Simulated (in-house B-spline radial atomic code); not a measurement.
# Bh²⁷⁺: excited configurations in jj coupling

Aim: the energies of several excited configurations of Bh²⁷⁺ above a reference configuration, each from its own self-consistent run.

The numbers are computed with in-house B-spline radial atomic code version 1 (Dirac-Hartree-Fock, average of configuration, Fermi nucleus, basis-set limit), except any that are marked as measured or tabulated.

## Step 1: What is computed

* element: bohrium (Z = 107)
* charge: +27
* electrons: 80
* configuration: 1s2 2s2 2p6 3s2 3p6 3d10 4s2 4p6 4d10 4f14 5s2 5p6 5d10 5f-1 6s1
* Hamiltonian: Dirac-Coulomb
* nucleus: Fermi, rms radius 5.973 fm

In configurations, a minus sign after the shell means j = l − 1/2 and a plus sign j = l + 1/2; the count of electrons follows.

The configuration is taken from the isoelectronic series, and need not be the lowest at this charge.

Settings of the run:

```ini
Z = 107
electrons = 80.0
configuration = 1s2 2s2 2p6 3s2 3p6 3d10 4s2 4p6 4d10 4f14 5s2 5p6 5d10 5f-1 6s1
hamiltonian = dirac
method = hf
spin_polarised = False
nucleus = fermi
rms_radius = 5.973322202599964
mass_number = 270
atomic_mass = 270.133366
speed_of_light = 137.035999084
```

This reference run was done before. Its total energy is -41490.576881 hartree, and its levels are (the highest eight at most):

```
orbital  occupation  energy (eV)  <r> (bohr)
  4f7/2           8     -1538.85      0.2716
  5s1/2           2     -1332.36      0.4883
  5p1/2           2     -1228.57      0.4964
  5p3/2           4     -1056.90      0.5631
  5d3/2           4      -897.99      0.5860
  5d5/2           6      -868.40      0.6051
  5f5/2           1      -687.68      0.6469
  6s1/2           1      -678.74      0.8634
```

## Step 2: Configuration 1s2 2s2 2p6 3s2 3p6 3d10 4s2 4p6 4d10 4f14 5s2 5p6 5d-3 5d+6 5f-1 6s1 6g-1

Settings: those of step 1 with these lines changed.

```diff
@@ -2,3 +2,3 @@
 electrons = 80.0
-configuration = 1s2 2s2 2p6 3s2 3p6 3d10 4s2 4p6 4d10 4f14 5s2 5p6 5d10 5f-1 6s1
+configuration = 1s2 2s2 2p6 3s2 3p6 3d10 4s2 4p6 4d10 4f14 5s2 5p6 5d-3 5d+6 5f-1 6s1 6g-1
 hamiltonian = dirac
```

Main fields of the result record, rounded:

```text
status: converged
scf [iteration, energy, orbital gradient]:
  - [1, -41376.3406207, 3.96]
  - [2, -41458.6516237, 1.53]
  - [3, -41468.9294668, 0.448]
  - [4, -41469.9341304, 0.151]
  - [5, -41470.0281887, 0.0542]
  - [6, -41470.0438976, 0.00281]
  - [7, -41470.0439171, 0.000153]
  - [8, -41470.0439172, 3.69e-06]
  - [9, -41470.0439172, 1.04e-07]
energy [hartree]: {"total": -41470.0439172, "kinetic": 56474.3088222, "nuclear": -110105.596597, "coulomb": 12746.0830259, "exact_exchange": -584.839168154}
breit [hartree]: {"gaunt": 73.95912, "retardation": -7.585574, "frequency_dependence": -2.075998}
qed [hartree]: {"self_energy": 68.25206, "uehling": -22.21049, "wichmann_kroll": 1.363537}
recoil [hartree]: 0.04329563
total_with_corrections [hartree]: -41358.2979647
orbitals [hartree, bohr; first row names the columns]:
  - ["name", "occ", "eps", "<r>"]
  - ["1s1/2", 2.0, -6283.9569, 0.010697]
  - ["2s1/2", 2.0, -1279.2486, 0.043931]
  - ["2p1/2", 2.0, -1241.3256, 0.034604]
  - ["2p3/2", 4.0, -932.79682, 0.047077]
  - ["3s1/2", 2.0, -362.22485, 0.1156]
  - ["3p1/2", 2.0, -344.55374, 0.10748]
  - ["3p3/2", 4.0, -270.08671, 0.12959]
  - ["3d3/2", 4.0, -243.09196, 0.1109]
  - ["3d5/2", 6.0, -229.73391, 0.11705]
  - ["4s1/2", 2.0, -121.84502, 0.24786]
  - ["4p1/2", 2.0, -113.39574, 0.24401]
  - ["4p3/2", 4.0, -92.203787, 0.28351]
  - ["4d3/2", 4.0, -79.106983, 0.27575]
  - ["4d5/2", 6.0, -75.510495, 0.2862]
  - ["4f5/2", 6.0, -58.355506, 0.26615]
  - ["4f7/2", 8.0, -57.292729, 0.27126]
  - ["5s1/2", 2.0, -49.545872, 0.48701]
  - ["5p1/2", 2.0, -45.639339, 0.4947]
  - ["5p3/2", 4.0, -39.384284, 0.56108]
  - ["5d3/2", 3.0, -33.537001, 0.58265]
  - ["5d5/2", 6.0, -32.446607, 0.60181]
  - ["5f5/2", 1.0, -25.705089, 0.64171]
  - ["6s1/2", 1.0, -25.289075, 0.85731]
  - ["6g7/2", 1.0, -12.420386, 1.3084]
sum_r [bohr^k]: {"-1": 1029.581, "1": 23.55605, "2": 12.34236}
energy_minus_base [hartree]: 20.5329635
energy_minus_base_with_corrections [hartree]: 20.5038001
```

It took 1 s on 1 thread, shared host.

energy_minus_base is the energy less that of the reference run.

## Step 3: Run with 1s2 2s2 2p6 3s2 3p6 3d10 4s2 4p6 4d10 4f14 5s2 5p6 5d10 6s1 6g-1

Settings of the run:

```ini
Z = 107
electrons = 80.0
configuration = 1s2 2s2 2p6 3s2 3p6 3d10 4s2 4p6 4d10 4f14 5s2 5p6 5d10 6s1 6g-1
hamiltonian = dirac
method = hf
spin_polarised = False
nucleus = fermi
rms_radius = 5.973322202599964
mass_number = 270
atomic_mass = 270.133366
speed_of_light = 137.035999084
```

Main fields:

```text
status: converged
scf [iteration, energy, orbital gradient]:
  - [1, -41383.831571, 3.95]
  - [2, -41467.0048277, 1.31]
  - [3, -41476.6616344, 0.446]
  - [4, -41477.6324023, 0.155]
  - [5, -41477.7278491, 0.0493]
  - [6, -41477.7427082, 0.00282]
  - [7, -41477.7427292, 0.000174]
  - [8, -41477.7427293, 4.09e-06]
  - [9, -41477.7427293, 1.09e-07]
energy [hartree]: {"total": -41477.7427293, "kinetic": 56483.9138331, "nuclear": -110131.377445, "coulomb": 12756.5065924, "exact_exchange": -586.785709917}
breit [hartree]: {"gaunt": 73.9902, "retardation": -7.589539, "frequency_dependence": -2.075815}
qed [hartree]: {"self_energy": 68.25124, "uehling": -22.20994, "wichmann_kroll": 1.363504}
recoil [hartree]: 0.04330427
total_with_corrections [hartree]: -41365.9697765
orbitals [hartree, bohr; first row names the columns]:
  - ["name", "occ", "eps", "<r>"]
  - ["1s1/2", 2.0, -6283.7106, 0.010697]
  - ["2s1/2", 2.0, -1279.0383, 0.043932]
  - ["2p1/2", 2.0, -1241.1137, 0.034606]
  - ["2p3/2", 4.0, -932.58656, 0.047079]
  - ["3s1/2", 2.0, -362.10225, 0.11561]
  - ["3p1/2", 2.0, -344.42083, 0.10749]
  - ["3p3/2", 4.0, -269.97056, 0.1296]
  - ["3d3/2", 4.0, -242.96278, 0.11089]
  - ["3d5/2", 6.0, -229.61148, 0.11706]
  - ["4s1/2", 2.0, -121.74506, 0.24786]
  - ["4p1/2", 2.0, -113.30725, 0.24398]
  - ["4p3/2", 4.0, -92.101408, 0.28354]
  - ["4d3/2", 4.0, -79.03148, 0.27537]
  - ["4d5/2", 6.0, -75.406472, 0.28624]
  - ["4f5/2", 6.0, -58.242817, 0.26627]
  - ["4f7/2", 8.0, -57.195355, 0.2713]
  - ["5s1/2", 2.0, -49.502698, 0.48736]
  - ["5p1/2", 2.0, -45.659096, 0.49522]
  - ["5p3/2", 4.0, -39.343088, 0.56147]
  - ["5d3/2", 4.0, -33.41632, 0.58348]
  - ["5d5/2", 6.0, -32.396028, 0.60239]
  - ["6s1/2", 1.0, -25.265818, 0.8579]
  - ["6g7/2", 1.0, -12.404064, 1.3098]
sum_r [bohr^k]: {"-1": 1029.822, "1": 23.50909, "2": 12.27538}
energy_minus_base [hartree]: 12.8341514
energy_minus_base_with_corrections [hartree]: 12.8319883
```

Run time: 0.93 s. Hardware: 1 thread, shared host.

## Step 4: 1s2 2s2 2p6 3s2 3p6 3d10 4s2 4p6 4d10 4f14 5s2 5p6 5d-3 5d+6 5f-1 6s1 10d+1

Settings: those of step 3 with these lines changed.

```diff
@@ -2,3 +2,3 @@
 electrons = 80.0
-configuration = 1s2 2s2 2p6 3s2 3p6 3d10 4s2 4p6 4d10 4f14 5s2 5p6 5d10 6s1 6g-1
+configuration = 1s2 2s2 2p6 3s2 3p6 3d10 4s2 4p6 4d10 4f14 5s2 5p6 5d-3 5d+6 5f-1 6s1 10d+1
 hamiltonian = dirac
```

Main fields:

```text
status: converged
scf [iteration, energy, orbital gradient]:
  - [1, -41369.3557555, 3.97]
  - [2, -41451.4411533, 1.53]
  - [3, -41461.7023864, 0.447]
  - [4, -41462.7031842, 0.148]
  - [5, -41462.7963863, 0.0539]
  - [6, -41462.8120367, 0.0028]
  - [7, -41462.8120562, 0.00015]
  - [8, -41462.8120563, 3.54e-06]
  - [9, -41462.8120563, 6.08e-08]
energy [hartree]: {"total": -41462.8120563, "kinetic": 56467.4454866, "nuclear": -110047.021216, "coulomb": 12701.4613462, "exact_exchange": -584.697673497}
breit [hartree]: {"gaunt": 73.96287, "retardation": -7.586134, "frequency_dependence": -2.076123}
qed [hartree]: {"self_energy": 68.25301, "uehling": -22.21068, "wichmann_kroll": 1.363548}
recoil [hartree]: 0.04328949
total_with_corrections [hartree]: -41351.0622699
orbitals [hartree, bohr; first row names the columns]:
  - ["name", "occ", "eps", "<r>"]
  - ["1s1/2", 2.0, -6284.5065, 0.010697]
  - ["2s1/2", 2.0, -1279.8043, 0.043931]
  - ["2p1/2", 2.0, -1241.8791, 0.034604]
  - ["2p3/2", 4.0, -933.35371, 0.047077]
  - ["3s1/2", 2.0, -362.79634, 0.1156]
  - ["3p1/2", 2.0, -345.12341, 0.10748]
  - ["3p3/2", 4.0, -270.66089, 0.12959]
  - ["3d3/2", 4.0, -243.66197, 0.1109]
  - ["3d5/2", 6.0, -230.30591, 0.11705]
  - ["4s1/2", 2.0, -122.43087, 0.24785]
  - ["4p1/2", 2.0, -113.97902, 0.244]
  - ["4p3/2", 4.0, -92.788316, 0.28348]
  - ["4d3/2", 4.0, -79.685053, 0.27571]
  - ["4d5/2", 6.0, -76.095159, 0.28616]
  - ["4f5/2", 6.0, -58.929552, 0.26607]
  - ["4f7/2", 8.0, -57.877408, 0.27122]
  - ["5s1/2", 2.0, -50.097316, 0.48666]
  - ["5p1/2", 2.0, -46.184795, 0.49431]
  - ["5p3/2", 4.0, -39.918406, 0.56045]
  - ["5d3/2", 3.0, -34.060614, 0.58184]
  - ["5d5/2", 6.0, -32.971591, 0.60082]
  - ["5f5/2", 1.0, -26.215039, 0.64014]
  - ["6s1/2", 1.0, -25.757005, 0.85504]
  - ["10d5/2", 1.0, -5.1854029, 3.9613]
sum_r [bohr^k]: {"-1": 1029.033, "1": 26.1915, "2": 27.86038}
energy_minus_base [hartree]: 27.7648245
energy_minus_base_with_corrections [hartree]: 27.7394949
```

Wall time 2.7 s (1 thread, shared host).

## Step 5: Configuration 1s2 2s2 2p6 3s2 3p6 3d10 4s2 4p6 4d10 4f14 5s2 5p6 5d-4 5d+5 5f+2 6s1

Settings of the run:

```ini
Z = 107
electrons = 80.0
configuration = 1s2 2s2 2p6 3s2 3p6 3d10 4s2 4p6 4d10 4f14 5s2 5p6 5d-4 5d+5 5f+2 6s1
hamiltonian = dirac
method = hf
spin_polarised = False
nucleus = fermi
rms_radius = 5.973322202599964
mass_number = 270
atomic_mass = 270.133366
speed_of_light = 137.035999084
```

Main fields:

```text
status: converged
scf [iteration, energy, orbital gradient]:
  - [1, -41392.1356759, 4.27]
  - [2, -41471.6780474, 1.48]
  - [3, -41482.2928237, 0.444]
  - [4, -41483.3019434, 0.144]
  - [5, -41483.3928026, 0.0519]
  - [6, -41483.4086868, 0.00282]
  - [7, -41483.4087059, 0.000122]
  - [8, -41483.408706, 2.8e-06]
  - [9, -41483.408706, 6.9e-08]
energy [hartree]: {"total": -41483.408706, "kinetic": 56487.9478404, "nuclear": -110182.434771, "coulomb": 12797.1377736, "exact_exchange": -586.059548763}
breit [hartree]: {"gaunt": 73.96602, "retardation": -7.586319, "frequency_dependence": -2.074979}
qed [hartree]: {"self_energy": 68.2477, "uehling": -22.20958, "wichmann_kroll": 1.363482}
recoil [hartree]: 0.04329058
total_with_corrections [hartree]: -41371.659093
orbitals [hartree, bohr; first row names the columns]:
  - ["name", "occ", "eps", "<r>"]
  - ["1s1/2", 2.0, -6283.2287, 0.010697]
  - ["2s1/2", 2.0, -1278.5119, 0.043931]
  - ["2p1/2", 2.0, -1240.6074, 0.034605]
  - ["2p3/2", 4.0, -932.04786, 0.047076]
  - ["3s1/2", 2.0, -361.49632, 0.11561]
  - ["3p1/2", 2.0, -343.8132, 0.10748]
  - ["3p3/2", 4.0, -269.37454, 0.1296]
  - ["3d3/2", 4.0, -242.35501, 0.11089]
  - ["3d5/2", 6.0, -229.02185, 0.11708]
  - ["4s1/2", 2.0, -121.19005, 0.24794]
  - ["4p1/2", 2.0, -112.75218, 0.24406]
  - ["4p3/2", 4.0, -91.564769, 0.28366]
  - ["4d3/2", 4.0, -78.489111, 0.27548]
  - ["4d5/2", 6.0, -74.861234, 0.28683]
  - ["4f5/2", 6.0, -57.678099, 0.26647]
  - ["4f7/2", 8.0, -56.676464, 0.27146]
  - ["5s1/2", 2.0, -49.007998, 0.4879]
  - ["5p1/2", 2.0, -45.169599, 0.4959]
  - ["5p3/2", 4.0, -38.862549, 0.56284]
  - ["5d3/2", 4.0, -32.962649, 0.58539]
  - ["5d5/2", 5.0, -32.068026, 0.60413]
  - ["5f7/2", 2.0, -25.032372, 0.6551]
  - ["6s1/2", 1.0, -24.966217, 0.86289]
sum_r [bohr^k]: {"-1": 1030.299, "1": 22.94371, "2": 10.92795}
energy_minus_base [hartree]: 7.16817476
energy_minus_base_with_corrections [hartree]: 7.14267185
```

Run time: 0.88 s. Hardware: 1 thread, shared host.

## Step 6: 1s2 2s2 2p6 3s2 3p6 3d10 4s2 4p6 4d10 4f14 5s2 5p6 5d10 6s1 9d-1

Settings: those of step 5 with these lines changed.

```diff
@@ -2,3 +2,3 @@
 electrons = 80.0
-configuration = 1s2 2s2 2p6 3s2 3p6 3d10 4s2 4p6 4d10 4f14 5s2 5p6 5d-4 5d+5 5f+2 6s1
+configuration = 1s2 2s2 2p6 3s2 3p6 3d10 4s2 4p6 4d10 4f14 5s2 5p6 5d10 6s1 9d-1
 hamiltonian = dirac
```

Main fields:

```text
status: converged
scf [iteration, energy, orbital gradient]:
  - [1, -41378.452663, 3.95]
  - [2, -41461.3493719, 1.3]
  - [3, -41470.9761332, 0.443]
  - [4, -41471.9416892, 0.153]
  - [5, -41472.036111, 0.0489]
  - [6, -41472.0508897, 0.00284]
  - [7, -41472.0509109, 0.00017]
  - [8, -41472.050911, 2.89e-06]
  - [9, -41472.050911, 8.54e-08]
energy [hartree]: {"total": -41472.050911, "kinetic": 56478.7511348, "nuclear": -110083.172797, "coulomb": 12719.0338821, "exact_exchange": -586.663130947}
breit [hartree]: {"gaunt": 73.99563, "retardation": -7.590232, "frequency_dependence": -2.075876}
qed [hartree]: {"self_energy": 68.25198, "uehling": -22.2101, "wichmann_kroll": 1.363513}
recoil [hartree]: 0.04330113
total_with_corrections [hartree]: -41360.2726921
orbitals [hartree, bohr; first row names the columns]:
  - ["name", "occ", "eps", "<r>"]
  - ["1s1/2", 2.0, -6284.1629, 0.010697]
  - ["2s1/2", 2.0, -1279.498, 0.043932]
  - ["2p1/2", 2.0, -1241.572, 0.034606]
  - ["2p3/2", 4.0, -933.04675, 0.047079]
  - ["3s1/2", 2.0, -362.58064, 0.11561]
  - ["3p1/2", 2.0, -344.89753, 0.10749]
  - ["3p3/2", 4.0, -270.45176, 0.1296]
  - ["3d3/2", 4.0, -243.44092, 0.1109]
  - ["3d5/2", 6.0, -230.08965, 0.11707]
  - ["4s1/2", 2.0, -122.24027, 0.24786]
  - ["4p1/2", 2.0, -113.80086, 0.24398]
  - ["4p3/2", 4.0, -92.595629, 0.28352]
  - ["4d3/2", 4.0, -79.521158, 0.27533]
  - ["4d5/2", 6.0, -75.900227, 0.28622]
  - ["4f5/2", 6.0, -58.727094, 0.26619]
  - ["4f7/2", 8.0, -57.689462, 0.27126]
  - ["5s1/2", 2.0, -49.967316, 0.48703]
  - ["5p1/2", 2.0, -46.119488, 0.49483]
  - ["5p3/2", 4.0, -39.790983, 0.56088]
  - ["5d3/2", 4.0, -33.856159, 0.58269]
  - ["5d5/2", 6.0, -32.834846, 0.60149]
  - ["6s1/2", 1.0, -25.65301, 0.85577]
  - ["9d3/2", 1.0, -6.7092842, 3.0436]
sum_r [bohr^k]: {"-1": 1029.371, "1": 25.22732, "2": 20.62368}
energy_minus_base [hartree]: 18.5259697
energy_minus_base_with_corrections [hartree]: 18.5290728
```

It took 0.93 s on 1 thread, shared host.

## Step 7: Configuration 1s2 2s2 2p6 3s2 3p6 3d10 4s2 4p6 4d10 4f14 5s2 5p6 5d10 5f+1 6s1

Settings: those of step 6 with these lines changed.

```diff
@@ -2,3 +2,3 @@
 electrons = 80.0
-configuration = 1s2 2s2 2p6 3s2 3p6 3d10 4s2 4p6 4d10 4f14 5s2 5p6 5d10 6s1 9d-1
+configuration = 1s2 2s2 2p6 3s2 3p6 3d10 4s2 4p6 4d10 4f14 5s2 5p6 5d10 5f+1 6s1
 hamiltonian = dirac
```

Main fields:

```text
status: converged
scf [iteration, energy, orbital gradient]:
  - [1, -41398.7432143, 3.92]
  - [2, -41478.9497974, 1.35]
  - [3, -41489.2376667, 0.436]
  - [4, -41490.2367916, 0.148]
  - [5, -41490.3293941, 0.0504]
  - [6, -41490.3449949, 0.00283]
  - [7, -41490.3450169, 0.000141]
  - [8, -41490.345017, 2.51e-06]
  - [9, -41490.345017, 3.15e-08]
energy [hartree]: {"total": -41490.345017, "kinetic": 56495.1660073, "nuclear": -110203.595289, "coulomb": 12805.8361429, "exact_exchange": -587.751878152}
breit [hartree]: {"gaunt": 73.98985, "retardation": -7.590283, "frequency_dependence": -2.075459}
qed [hartree]: {"self_energy": 68.24829, "uehling": -22.20913, "wichmann_kroll": 1.363455}
recoil [hartree]: 0.0432963
total_with_corrections [hartree]: -41378.5749934
orbitals [hartree, bohr; first row names the columns]:
  - ["name", "occ", "eps", "<r>"]
  - ["1s1/2", 2.0, -6283.0263, 0.010697]
  - ["2s1/2", 2.0, -1278.3348, 0.043932]
  - ["2p1/2", 2.0, -1240.4149, 0.034605]
  - ["2p3/2", 4.0, -931.88152, 0.047078]
  - ["3s1/2", 2.0, -361.39486, 0.11561]
  - ["3p1/2", 2.0, -343.7079, 0.10749]
  - ["3p3/2", 4.0, -269.27509, 0.12961]
  - ["3d3/2", 4.0, -242.24895, 0.1109]
  - ["3d5/2", 6.0, -228.91661, 0.11708]
  - ["4s1/2", 2.0, -121.11075, 0.24794]
  - ["4p1/2", 2.0, -112.66769, 0.24407]
  - ["4p3/2", 4.0, -91.486243, 0.28367]
  - ["4d3/2", 4.0, -78.403426, 0.27551]
  - ["4d5/2", 6.0, -74.794528, 0.28645]
  - ["4f5/2", 6.0, -57.599996, 0.26649]
  - ["4f7/2", 8.0, -56.586151, 0.27154]
  - ["5s1/2", 2.0, -48.973438, 0.48823]
  - ["5p1/2", 2.0, -45.11949, 0.4962]
  - ["5p3/2", 4.0, -38.870882, 0.56313]
  - ["5d3/2", 4.0, -32.922001, 0.58587]
  - ["5d5/2", 6.0, -31.97781, 0.60496]
  - ["5f7/2", 1.0, -25.037804, 0.65545]
  - ["6s1/2", 1.0, -24.947309, 0.86333]
sum_r [bohr^k]: {"-1": 1030.497, "1": 22.90154, "2": 10.86267}
energy_minus_base [hartree]: 0.231863737
energy_minus_base_with_corrections [hartree]: 0.226771449
```

Run time: 0.86 s. Hardware: 1 thread, shared host.

## Step 8: Energies above the reference

| net move | configuration | energy above the reference (eV) | with Breit, QED, recoil (eV) | largest <r> (bohr) |
| --- | --- | --- | --- | --- |
| 5f5/2 → 5f7/2 | 1s2 2s2 2p6 3s2 3p6 3d10 4s2 4p6 4d10 4f14 5s2 5p6 5d10 5f+1 6s1 | 6.309 | 6.171 | 0.863 |
| 5d5/2, 5f5/2 → 2×5f7/2 | 1s2 2s2 2p6 3s2 3p6 3d10 4s2 4p6 4d10 4f14 5s2 5p6 5d-4 5d+5 5f+2 6s1 | 195.06 | 194.36 | 0.863 |
| 5f5/2 → 6g7/2 | 1s2 2s2 2p6 3s2 3p6 3d10 4s2 4p6 4d10 4f14 5s2 5p6 5d10 6s1 6g-1 | 349.24 | 349.18 | 1.31 |
| 5f5/2 → 9d3/2 | 1s2 2s2 2p6 3s2 3p6 3d10 4s2 4p6 4d10 4f14 5s2 5p6 5d10 6s1 9d-1 | 504.12 | 504.20 | 3.04 |
| 5d3/2 → 6g7/2 | 1s2 2s2 2p6 3s2 3p6 3d10 4s2 4p6 4d10 4f14 5s2 5p6 5d-3 5d+6 5f-1 6s1 6g-1 | 558.73 | 557.94 | 1.31 |
| 5d3/2 → 10d5/2 | 1s2 2s2 2p6 3s2 3p6 3d10 4s2 4p6 4d10 4f14 5s2 5p6 5d-3 5d+6 5f-1 6s1 10d+1 | 755.52 | 754.83 | 3.96 |

What this shows: The lowest of them is 5f5/2 → 5f7/2 at 6.309 eV and the highest 5d3/2 → 10d5/2 at 755.52 eV. Koopmans' estimate of the ionisation threshold is 678.74 eV; 1 configuration exceeds it by over 2 % and could autoionise. These are averages over configurations, without correlation, not spectroscopic levels.
